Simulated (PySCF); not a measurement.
# C₃H₅BOS: core binding energies at several levels of theory, part 3 of 4

PySCF 2.14.0. Atoms count from 0. Earlier steps stand in the parts before.

## Step 7: Core holes by ΔSCF: HF, X2C

What the job is given:

```
{"job": {"kind": "xps", "xc": "HF"}, "charge": 0, "multiplicity": 1}
C     -2.635610     1.937242    -0.282303
C     -1.735750     1.155468    -0.040467
B     -0.561457     0.210289     0.234821
O     -0.785633    -0.995149     0.811373
S      1.074126     0.817751    -0.258809
C      2.163943    -0.554469     0.214216
H     -3.437955     2.621853    -0.491189
H      0.010635    -1.521738     0.933072
H      1.949309    -1.463735    -0.367321
H      3.192057    -0.243162    -0.012289
H      2.107122    -0.768267     1.292585
```

Method: delta-SCF UKS HF, pcX-2 on the ionised atom, pcseg-1 elsewhere, spin-free X2C.

The program printed:

```text
ground state, core basis on atom 0 (C), 144 functions
  cycle   1  E = -614.52620104  |g| = 5.78e-01
  cycle   2  E = -614.61125821  |g| = 2.79e-01
  cycle   3  E = -614.62760624  |g| = 7.03e-02
  cycle   4  E = -614.62922810  |g| = 1.81e-02
  cycle   5  E = -614.62934013  |g| = 4.91e-03
  cycle   6  E = -614.62935353  |g| = 2.20e-03
  cycle   7  E = -614.62935660  |g| = 1.03e-03
  cycle   8  E = -614.62935763  |g| = 4.64e-04
  E(ground) = -614.62935763 Eh
hole in C 1s of atom 0
  cycle   1  E = -603.37931292  |g| = 1.48e+00
  cycle   2  E = -603.61696954  |g| = 9.69e-01
  cycle   3  E = -603.92783472  |g| = 2.10e-01
  cycle   4  E = -603.94724162  |g| = 5.66e-02
  cycle   5  E = -603.94978241  |g| = 2.84e-02
  cycle   6  E = -603.95190100  |g| = 2.61e-02
  cycle   7  E = -603.95481539  |g| = 2.39e-02
  cycle   8  E = -603.96129198  |g| = 1.73e-02
  cycle   9  E = -603.96270041  |g| = 6.15e-03
  cycle  10  E = -603.96267672  |g| = 4.24e-03
  cycle  11  E = -603.96273326  |g| = 1.57e-03
  cycle  12  E = -603.96273734  |g| = 1.03e-03
  cycle  13  E = -603.96274188  |g| = 2.51e-04
  E(ion) = -603.96274188 Eh   <S^2> = 1.2366   hole on atom = 1.000   binding energy = 290.253 eV
ground state, core basis on atom 1 (C), 144 functions
  cycle   1  E = -614.63013878  |g| = 2.63e-02
  cycle   2  E = -614.63019924  |g| = 8.05e-03
  cycle   3  E = -614.63021026  |g| = 5.48e-03
  cycle   4  E = -614.63021731  |g| = 4.09e-04
  E(ground) = -614.63021731 Eh
hole in C 1s of atom 1
  cycle   1  E = -603.40451568  |g| = 1.49e+00
  cycle   2  E = -603.62718503  |g| = 9.64e-01
  cycle   3  E = -603.93849678  |g| = 2.29e-01
  cycle   4  E = -603.96087700  |g| = 5.07e-02
  cycle   5  E = -603.96308858  |g| = 2.71e-02
  cycle   6  E = -603.96522144  |g| = 2.53e-02
  cycle   7  E = -603.96847922  |g| = 2.34e-02
  cycle   8  E = -603.97548288  |g| = 1.66e-02
  cycle   9  E = -603.97628305  |g| = 5.09e-03
  cycle  10  E = -603.97620446  |g| = 4.90e-03
  cycle  11  E = -603.97629448  |g| = 2.12e-03
  cycle  12  E = -603.97630372  |g| = 1.17e-03
  cycle  13  E = -603.97630847  |g| = 6.32e-04
  cycle  14  E = -603.97631028  |g| = 1.29e-04
  E(ion) = -603.97631028 Eh   <S^2> = 1.2453   hole on atom = 1.000   binding energy = 289.908 eV
ground state, core basis on atom 2 (B), 144 functions
  cycle   1  E = -614.62503963  |g| = 3.22e-02
  cycle   2  E = -614.62523811  |g| = 7.13e-03
  cycle   3  E = -614.62525297  |g| = 2.84e-03
  cycle   4  E = -614.62525534  |g| = 6.51e-04
  cycle   5  E = -614.62525557  |g| = 2.91e-04
  E(ground) = -614.62525557 Eh
hole in B 1s of atom 2
  cycle   1  E = -606.95245464  |g| = 1.17e+00
  cycle   2  E = -607.12807212  |g| = 7.04e-01
  cycle   3  E = -607.33747846  |g| = 2.02e-01
  cycle   4  E = -607.35720861  |g| = 4.83e-02
  cycle   5  E = -607.35888991  |g| = 1.89e-02
  cycle   6  E = -607.36235934  |g| = 3.49e-02
  cycle   7  E = -607.35998796  |g| = 1.94e-02
  cycle   8  E = -607.35962441  |g| = 1.88e-02
  cycle   9  E = -607.35945726  |g| = 1.46e-02
  cycle  10  E = -607.35986331  |g| = 1.48e-02
  cycle  11  E = -607.35963345  |g| = 8.24e-03
  cycle  12  E = -607.35989992  |g| = 1.92e-02
  cycle  13  E = -607.35952804  |g| = 1.72e-02
  cycle  14  E = -607.35935086  |g| = 2.82e-02
  cycle  15  E = -607.35942952  |g| = 2.43e-02
  cycle  16  E = -607.35954888  |g| = 1.82e-02
  cycle  17  E = -607.35976200  |g| = 2.84e-03
  cycle  18  E = -607.35977355  |g| = 2.99e-03
  cycle  19  E = -607.35980480  |g| = 2.70e-03
  cycle  20  E = -607.35986780  |g| = 2.38e-03
  cycle  21  E = -607.35992678  |g| = 2.36e-03
  cycle  22  E = -607.35994628  |g| = 2.44e-03
  cycle  23  E = -607.35994996  |g| = 2.39e-03
  cycle  24  E = -607.36000449  |g| = 2.25e-03
  cycle  25  E = -607.36008163  |g| = 2.17e-03
  cycle  26  E = -607.36020521  |g| = 1.95e-03
  cycle  27  E = -607.36033460  |g| = 1.86e-03
  cycle  28  E = -607.36035747  |g| = 1.57e-03
  cycle  29  E = -607.36035064  |g| = 1.76e-03
  cycle  30  E = -607.36034869  |g| = 1.67e-03
  cycle  31  E = -607.36035814  |g| = 1.53e-03
  cycle  32  E = -607.36035719  |g| = 1.55e-03
  cycle  33  E = -607.36035234  |g| = 1.62e-03
  cycle  34  E = -607.36034465  |g| = 1.78e-03
  cycle  35  E = -607.36035895  |g| = 1.55e-03
  cycle  36  E = -607.36037555  |g| = 1.04e-03
  cycle  37  E = -607.36037396  |g| = 1.01e-03
  cycle  38  E = -607.36037486  |g| = 9.52e-04
  cycle  39  E = -607.36037517  |g| = 9.40e-04
  cycle  40  E = -607.36037667  |g| = 1.19e-03
  cycle  41  E = -607.36037360  |g| = 7.66e-04
  cycle  42  E = -607.36037250  |g| = 6.25e-04
  cycle  43  E = -607.36037413  |g| = 5.23e-04
  cycle  44  E = -607.36037662  |g| = 5.31e-04
  cycle  45  E = -607.36037667  |g| = 5.93e-04
  cycle  46  E = -607.36037698  |g| = 4.90e-04
  E(ion) = -607.36037698 Eh   <S^2> = 0.9908   hole on atom = 1.000   binding energy = 197.687 eV
ground state, core basis on atom 3 (O), 144 functions
  cycle   1  E = -614.65642356  |g| = 3.39e-02
  cycle   2  E = -614.65651477  |g| = 6.80e-03
  cycle   3  E = -614.65652174  |g| = 4.03e-03
  cycle   4  E = -614.65652442  |g| = 4.13e-04
  E(ground) = -614.65652442 Eh
hole in O 1s of atom 3
  cycle   1  E = -594.04987172  |g| = 2.20e+00
  cycle   2  E = -594.58205094  |g| = 1.13e+00
  cycle   3  E = -594.85233640  |g| = 1.04e-01
  cycle   4  E = -594.85555350  |g| = 3.32e-02
  cycle   5  E = -594.85610583  |g| = 1.58e-02
  cycle   6  E = -594.85632624  |g| = 5.93e-03
  cycle   7  E = -594.85636747  |g| = 1.94e-03
  cycle   8  E = -594.85637226  |g| = 7.68e-04
  cycle   9  E = -594.85637331  |g| = 4.00e-04
  E(ion) = -594.85637331 Eh   <S^2> = 0.7674   hole on atom = 1.000   binding energy = 538.790 eV
ground state, core basis on atom 4 (S), 155 functions
  cycle   1  E = -614.76360189  |g| = 1.05e-01
  cycle   2  E = -614.76395386  |g| = 2.52e-02
  cycle   3  E = -614.76403662  |g| = 1.27e-02
  cycle   4  E = -614.76406604  |g| = 1.12e-03
  cycle   5  E = -614.76406670  |g| = 5.05e-04
  cycle   6  E = -614.76406683  |g| = 2.37e-04
  E(ground) = -614.76406683 Eh
hole in S 1s of atom 4
  cycle   1  E = -522.52282637  |g| = 5.05e+00
  cycle   2  E = -523.55733215  |g| = 1.14e+00
  cycle   3  E = -523.69645632  |g| = 1.38e-01
  cycle   4  E = -523.70189088  |g| = 4.12e-02
  cycle   5  E = -523.70258300  |g| = 1.03e-02
  cycle   6  E = -523.70264468  |g| = 3.67e-03
  cycle   7  E = -523.70266109  |g| = 1.90e-03
  cycle   8  E = -523.70266685  |g| = 1.07e-03
  cycle   9  E = -523.70266989  |g| = 4.95e-04
  E(ion) = -523.70266989 Eh   <S^2> = 0.7538   hole on atom = 1.000   binding energy = 2477.907 eV
hole in S 2p of atom 4
  cycle   1  E = -608.12761642  |g| = 1.49e+00
  cycle   2  E = -608.48906855  |g| = 5.45e-01
  cycle   3  E = -608.54941199  |g| = 4.89e-02
  cycle   4  E = -608.55050386  |g| = 2.98e-02
  cycle   5  E = -608.55097264  |g| = 9.25e-03
  cycle   6  E = -608.55109596  |g| = 5.57e-03
  cycle   7  E = -608.55116205  |g| = 3.01e-03
  cycle   8  E = -608.55118310  |g| = 1.39e-03
  cycle   9  E = -608.55118831  |g| = 5.25e-04
  cycle  10  E = -608.55118886  |g| = 2.31e-04
  E(ion) = -608.55118886 Eh   <S^2> = 0.7656   hole on atom = 1.001   binding energy = 169.061 eV
  2p3/2 = 168.647 eV   2p1/2 = 169.831 eV
ground state, core basis on atom 5 (C), 144 functions
  cycle   1  E = -614.62672022  |g| = 2.45e-02
  cycle   2  E = -614.62679010  |g| = 4.40e-03
  cycle   3  E = -614.62679642  |g| = 1.85e-03
  cycle   4  E = -614.62679770  |g| = 5.92e-04
  cycle   5  E = -614.62679793  |g| = 2.37e-04
  E(ground) = -614.62679793 Eh
hole in C 1s of atom 5
  cycle   1  E = -603.34511061  |g| = 1.49e+00
  cycle   2  E = -603.67220799  |g| = 8.25e-01
  cycle   3  E = -603.90184266  |g| = 1.16e-01
  cycle   4  E = -603.90809741  |g| = 2.59e-02
  cycle   5  E = -603.90881733  |g| = 1.82e-02
  cycle   6  E = -603.90927661  |g| = 1.14e-02
  cycle   7  E = -603.90961949  |g| = 4.66e-03
  cycle   8  E = -603.90969182  |g| = 1.62e-03
  cycle   9  E = -603.90969969  |g| = 7.59e-04
  cycle  10  E = -603.90970157  |g| = 4.51e-04
  E(ion) = -603.90970157 Eh   <S^2> = 0.7989   hole on atom = 1.000   binding energy = 291.627 eV
```

Wall time 39 s (1 thread of Arm Neoverse V1, shared host); peak memory 0.64 GiB.

Binding energies by hole, beside the orbital energy of the ground state; the difference holds orbital relaxation and, for a density functional, its self-interaction error:

```
     hole  stands for                environment  ΔSCF (eV; 2p as the shell's mean)  −ε (eV)   ⟨S²⟩
C1s on C0          C0     terminal alkyne carbon                  290.25 (doubtful)    306.1  1.237
C1s on C1          C1              alkyne carbon                  289.91 (doubtful)    305.5  1.245
B1s on B2          B2    boron bonded to C, O, S                  197.69 (doubtful)    208.8  0.991
O1s on O3          O3      oxygen bonded to B, H                             538.79    560.7  0.767
S1s on S4          S4      sulfur bonded to C, B                            2477.91   2510.0  0.754
S2p on S4          S4      sulfur bonded to C, B                             169.04    180.6  0.766
C1s on C5          C5  methyl carbon bonded to S                             291.63    307.0  0.799
```

Doubtful: the ion did not converge, its hole moved, or its ⟨S²⟩ is well above 0.75.

With the spin-orbit splitting: S4 2p3/2 168.65, 2p1/2 169.83 eV. The table gives each 2p level as the mean over the whole 2p shell (two parts 2p3/2, one part 2p1/2), which differs a little from the single hole in the log.

## Step 8: Core-electron binding energies: SCAN, X2C

Same as in step 7 but for these lines:

```diff
@@ -1,2 +1,2 @@
-{"job": {"kind": "xps", "xc": "HF"}, "charge": 0, "multiplicity": 1}
+{"job": {"kind": "xps", "basis": "pcX-1"}, "charge": 0, "multiplicity": 1}
 C     -2.635610     1.937242    -0.282303
```

Level: delta-SCF UKS SCAN, pcX-1 on the ionised atom, pcseg-1 elsewhere, spin-free X2C.

The program printed:

```text
ground state, core basis on atom 0 (C), 123 functions
  cycle   1  E = -616.43425800  |g| = 6.99e-01
  cycle   2  E = -616.21693205  |g| = 1.23e+00
  cycle   3  E = -616.51991277  |g| = 2.82e-01
  cycle   4  E = -616.53904070  |g| = 1.03e-01
  cycle   5  E = -616.54110451  |g| = 5.11e-02
  cycle   6  E = -616.54177567  |g| = 1.00e-02
  cycle   7  E = -616.54180110  |g| = 3.03e-03
  cycle   8  E = -616.54180307  |g| = 1.16e-03
  cycle   9  E = -616.54180148  |g| = 2.75e-04
  E(ground) = -616.56610941 Eh
hole in C 1s of atom 0
  cycle   1  E = -605.29314650  |g| = 1.50e+00
  cycle   2  E = -601.24502524  |g| = 2.54e+00
  cycle   3  E = -605.35372128  |g| = 8.63e-01
  cycle   4  E = -605.63066435  |g| = 6.91e-01
  cycle   5  E = -605.81883176  |g| = 3.18e-01
  cycle   6  E = -605.86655735  |g| = 5.75e-02
  cycle   7  E = -605.86842334  |g| = 2.60e-02
  cycle   8  E = -605.86891848  |g| = 1.83e-02
  cycle   9  E = -605.86922827  |g| = 1.01e-02
  cycle  10  E = -605.86935069  |g| = 6.99e-03
  cycle  11  E = -605.86944737  |g| = 2.88e-03
  cycle  12  E = -605.86946315  |g| = 1.10e-03
  cycle  13  E = -605.86946378  |g| = 8.64e-04
  cycle  14  E = -605.86946464  |g| = 2.97e-04
  E(ion) = -605.89277745 Eh   <S^2> = 0.8464   hole on atom = 1.000   binding energy = 290.436 eV
ground state, core basis on atom 1 (C), 123 functions
  cycle   1  E = -616.54030511  |g| = 6.51e-02
  cycle   2  E = -616.53227645  |g| = 1.84e-01
  cycle   3  E = -616.54128703  |g| = 1.14e-02
  cycle   4  E = -616.54131956  |g| = 4.86e-03
  cycle   5  E = -616.54132500  |g| = 1.67e-03
  cycle   6  E = -616.54132866  |g| = 4.31e-04
  E(ground) = -616.56590598 Eh
hole in C 1s of atom 1
  cycle   1  E = -605.30957826  |g| = 1.50e+00
  cycle   2  E = -603.10770072  |g| = 2.26e+00
  cycle   3  E = -605.55756892  |g| = 6.48e-01
  cycle   4  E = -605.58805291  |g| = 7.04e-01
  cycle   5  E = -605.84654536  |g| = 2.17e-01
  cycle   6  E = -605.86818641  |g| = 1.07e-01
  cycle   7  E = -605.87260113  |g| = 3.63e-02
  cycle   8  E = -605.87337906  |g| = 1.75e-02
  cycle   9  E = -605.87376724  |g| = 1.11e-02
  cycle  10  E = -605.87405545  |g| = 6.79e-03
  cycle  11  E = -605.87419311  |g| = 3.19e-03
  cycle  12  E = -605.87420593  |g| = 1.00e-03
  cycle  13  E = -605.87420880  |g| = 4.58e-04
  E(ion) = -605.89743259 Eh   <S^2> = 0.8650   hole on atom = 1.000   binding energy = 290.304 eV
ground state, core basis on atom 2 (B), 123 functions
  cycle   1  E = -616.53726531  |g| = 4.16e-02
  cycle   2  E = -616.53459392  |g| = 1.05e-01
  cycle   3  E = -616.53759177  |g| = 1.31e-02
  cycle   4  E = -616.53763257  |g| = 5.98e-03
  cycle   5  E = -616.53764296  |g| = 9.59e-04
  cycle   6  E = -616.53764060  |g| = 2.80e-04
  E(ground) = -616.56252144 Eh
hole in B 1s of atom 2
  cycle   1  E = -608.88014614  |g| = 1.18e+00
  cycle   2  E = -607.28441354  |g| = 1.97e+00
  cycle   3  E = -609.01058530  |g| = 6.80e-01
  cycle   4  E = -609.17690764  |g| = 4.74e-01
  cycle   5  E = -609.27713397  |g| = 1.59e-01
  cycle   6  E = -609.28775521  |g| = 9.44e-02
  cycle   7  E = -609.29355515  |g| = 3.06e-02
  cycle   8  E = -609.29401470  |g| = 1.18e-02
  cycle   9  E = -609.29410290  |g| = 6.20e-03
  cycle  10  E = -609.29414402  |g| = 2.72e-03
  cycle  11  E = -609.29415663  |g| = 1.33e-03
  cycle  12  E = -609.29416189  |g| = 1.07e-03
  cycle  13  E = -609.29416407  |g| = 6.55e-04
  cycle  14  E = -609.29416656  |g| = 4.94e-04
  E(ion) = -609.32074667 Eh   <S^2> = 0.8047   hole on atom = 1.000   binding energy = 197.059 eV
ground state, core basis on atom 3 (O), 123 functions
  cycle   1  E = -616.54117944  |g| = 2.44e-02
  cycle   2  E = -616.54111442  |g| = 2.02e-02
  cycle   3  E = -616.54108923  |g| = 2.13e-02
  cycle   4  E = -616.54119679  |g| = 6.50e-03
  cycle   5  E = -616.54120837  |g| = 1.07e-03
  cycle   6  E = -616.54120817  |g| = 2.18e-04
  E(ground) = -616.56211533 Eh
hole in O 1s of atom 3
  cycle   1  E = -595.91017954  |g| = 2.21e+00
  cycle   2  E = -593.42135702  |g| = 2.68e+00
  cycle   3  E = -596.16713544  |g| = 9.50e-01
  cycle   4  E = -596.44547818  |g| = 6.92e-01
  cycle   5  E = -596.63075336  |g| = 3.87e-01
  cycle   6  E = -596.70795483  |g| = 1.31e-01
  cycle   7  E = -596.71731807  |g| = 4.35e-02
  cycle   8  E = -596.71858430  |g| = 1.43e-02
  cycle   9  E = -596.71871432  |g| = 4.22e-03
  cycle  10  E = -596.71872421  |g| = 1.60e-03
  cycle  11  E = -596.71872466  |g| = 6.22e-04
  cycle  12  E = -596.71872495  |g| = 1.66e-04
  E(ion) = -596.74153515 Eh   <S^2> = 0.7606   hole on atom = 1.000   binding energy = 539.345 eV
ground state, core basis on atom 4 (S), 135 functions
  cycle   1  E = -616.68557553  |g| = 2.61e-01
  cycle   2  E = -616.68550178  |g| = 4.03e-02
  cycle   3  E = -616.68505237  |g| = 5.77e-02
  cycle   4  E = -616.68586794  |g| = 1.27e-02
  cycle   5  E = -616.68587958  |g| = 1.09e-02
  cycle   6  E = -616.68591084  |g| = 1.07e-03
  cycle   7  E = -616.68591282  |g| = 2.29e-04
  E(ground) = -616.69396277 Eh
hole in S 1s of atom 4
  cycle   1  E = -524.44691474  |g| = 5.08e+00
  cycle   2  E = -523.14226182  |g| = 2.52e+00
  cycle   3  E = -510.19314645  |g| = 3.59e+00
  cycle   4  E = -525.58523025  |g| = 4.06e-01
  cycle   5  E = -525.39763831  |g| = 6.94e-01
  cycle   6  E = -525.65740541  |g| = 1.01e-01
  cycle   7  E = -525.65994644  |g| = 8.03e-02
  cycle   8  E = -525.66284372  |g| = 3.07e-02
  cycle   9  E = -525.66320702  |g| = 9.52e-03
  cycle  10  E = -525.66325351  |g| = 1.79e-03
  cycle  11  E = -525.66325450  |g| = 6.20e-04
  cycle  12  E = -525.66325511  |g| = 2.26e-04
  E(ion) = -525.66366978 Eh   <S^2> = 0.7514   hole on atom = 1.000   binding energy = 2477.060 eV
hole in S 2p of atom 4
  cycle   1  E = -609.99538502  |g| = 1.51e+00
  cycle   2  E = -608.86050951  |g| = 1.73e+00
  cycle   3  E = -610.01160135  |g| = 8.09e-01
  cycle   4  E = -610.40617073  |g| = 2.54e-01
  cycle   5  E = -610.37692157  |g| = 3.31e-01
  cycle   6  E = -610.43237836  |g| = 9.68e-02
  cycle   7  E = -610.43760555  |g| = 2.40e-02
  cycle   8  E = -610.43779587  |g| = 1.24e-02
  cycle   9  E = -610.43786659  |g| = 2.81e-03
  cycle  10  E = -610.43787218  |g| = 9.42e-04
  cycle  11  E = -610.43787275  |g| = 3.58e-04
  E(ion) = -610.45188491 Eh   <S^2> = 0.7542   hole on atom = 1.001   binding energy = 169.856 eV
  2p3/2 = 169.267 eV   2p1/2 = 170.506 eV
ground state, core basis on atom 5 (C), 123 functions
  cycle   1  E = -616.53856413  |g| = 4.97e-02
  cycle   2  E = -616.53766123  |g| = 7.38e-02
  cycle   3  E = -616.53913697  |g| = 9.46e-03
  cycle   4  E = -616.53914930  |g| = 7.18e-03
  cycle   5  E = -616.53915918  |g| = 2.88e-03
  cycle   6  E = -616.53916123  |g| = 1.00e-03
  cycle   7  E = -616.53916160  |g| = 5.95e-05
  E(ground) = -616.56270709 Eh
hole in C 1s of atom 5
  cycle   1  E = -605.24752271  |g| = 1.50e+00
  cycle   2  E = -601.69229955  |g| = 2.51e+00
  cycle   3  E = -603.80592185  |g| = 1.55e+00
  cycle   4  E = -605.75313070  |g| = 3.40e-01
  cycle   5  E = -605.71909755  |g| = 4.19e-01
  cycle   6  E = -605.79458722  |g| = 1.98e-01
  cycle   7  E = -605.81597660  |g| = 3.51e-02
  cycle   8  E = -605.81641864  |g| = 1.98e-02
  cycle   9  E = -605.81660296  |g| = 4.10e-03
  cycle  10  E = -605.81661616  |g| = 2.38e-03
  cycle  11  E = -605.81662093  |g| = 9.74e-04
  cycle  12  E = -605.81662193  |g| = 4.99e-04
  E(ion) = -605.84119755 Eh   <S^2> = 0.7720   hole on atom = 1.000   binding energy = 291.747 eV
```

Run time: 35 s. Hardware: 1 thread of Arm Neoverse V1, shared host; peak memory 0.45 GiB.

The holes in one table. −ε is the ground-state orbital energy:

```
     hole  stands for                environment  ΔSCF (eV; 2p as the shell's mean)  −ε (eV)   ⟨S²⟩
C1s on C0          C0     terminal alkyne carbon                             290.44    273.7  0.846
C1s on C1          C1              alkyne carbon                  290.30 (doubtful)    273.3  0.865
B1s on B2          B2    boron bonded to C, O, S                             197.06    181.4  0.805
O1s on O3          O3      oxygen bonded to B, H                             539.35    517.4  0.761
S1s on S4          S4      sulfur bonded to C, B                            2477.06   2415.0  0.751
S2p on S4          S4      sulfur bonded to C, B                             169.68    158.2  0.754
C1s on C5          C5  methyl carbon bonded to S                             291.75    274.9  0.772
```

Doubtful: the ion did not converge, its hole moved, or its ⟨S²⟩ is well above 0.75. Rows just under that mark are hardly safer.

With the spin-orbit splitting: S4 2p3/2 169.27, 2p1/2 170.51 eV. The table gives each 2p level as the mean over the whole 2p shell (two parts 2p3/2, one part 2p1/2), which differs a little from the single hole in the log.

[end of part 3 of 4]
